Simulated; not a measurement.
# Cu3N: the cost of one run

Computed with an electronic-structure code (DFT PBE, scalar-relativistic, plane waves, PAW, unless a step's input says otherwise).

2 further runs of the same task are left out: 1 that didn't finish, 1 set aside as unsound or not needed.

### Step 1. Starting point

Symmetry: Im-3m, No. 229, cubic system. Conventional cell: a = 4.625 Å, b = 4.625 Å, c = 4.625 Å, α = 90.00°, β = 90.00°, γ = 90.00°. Around Cu (site symmetry 4/mmm) lie 4 Cu at 2.31 Å and 2 N at 2.31 Å. Around N (site symmetry m-3m) lie 6 Cu at 2.31 Å.

Coordinates:

```xyz
4
Lattice="-2.3126 2.3126 2.3126 2.3126 -2.3126 2.3126 2.3126 2.3126 -2.3126" Properties=species:S:1:pos:R:3 pbc="T T T"
Cu    2.3126    0.0000    0.0000
Cu    0.0000    2.3126    0.0000
Cu    0.0000    0.0000    2.3126
N     0.0000    0.0000    0.0000
```

Recipe of the guess: species swapped into a database cell of Sb3Au (Im-3m, No. 229), with Cu on the Sb sites and N on the Au sites. Its size is a rough estimate.

### Step 2. Probe: one point on a coarse mesh

Input file input.yaml:

```yaml
crystal:
  lattice:
    - [-2.3126066, 2.3126066, 2.3126066]
    - [2.3126066, -2.3126066, 2.3126066]
    - [2.3126066, 2.3126066, -2.3126066]
  atoms:
    - { symbol: Cu, position: [0.0, 0.5, 0.5], spin: 1.0 }
    - { symbol: Cu, position: [0.5, 0.0, 0.5], spin: 1.0 }
    - { symbol: Cu, position: [0.5, 0.5, 0.0], spin: 1.0 }
    - { symbol: "N", position: [0.0, 0.0, 0.0] }
basis:
  ecutwfc: 420
kpoints:
  mp_grid: { grid: [6, 6, 6] }
hamiltonian:
  xc: pbe
scf:
  occupations: { method: gaussian, width: 0.1 }
  lower_state_search: "off"
output:
  forces: true
  stress: true
  eigenvalues: true
  populations: true
magnetization:
  spin_polarized: true
```

On the command line:

```
$ dft run input.yaml --threads 1 --pin off --max-ram 2048MiB --backend cpu --events-out ev --progress --plain --runs-dir out
```

**Question.** How long does this run take on 1 thread of Arm Neoverse V2, shared host, and how much memory does it need?

About 5.3 s, with a peak of 0.32 GiB.
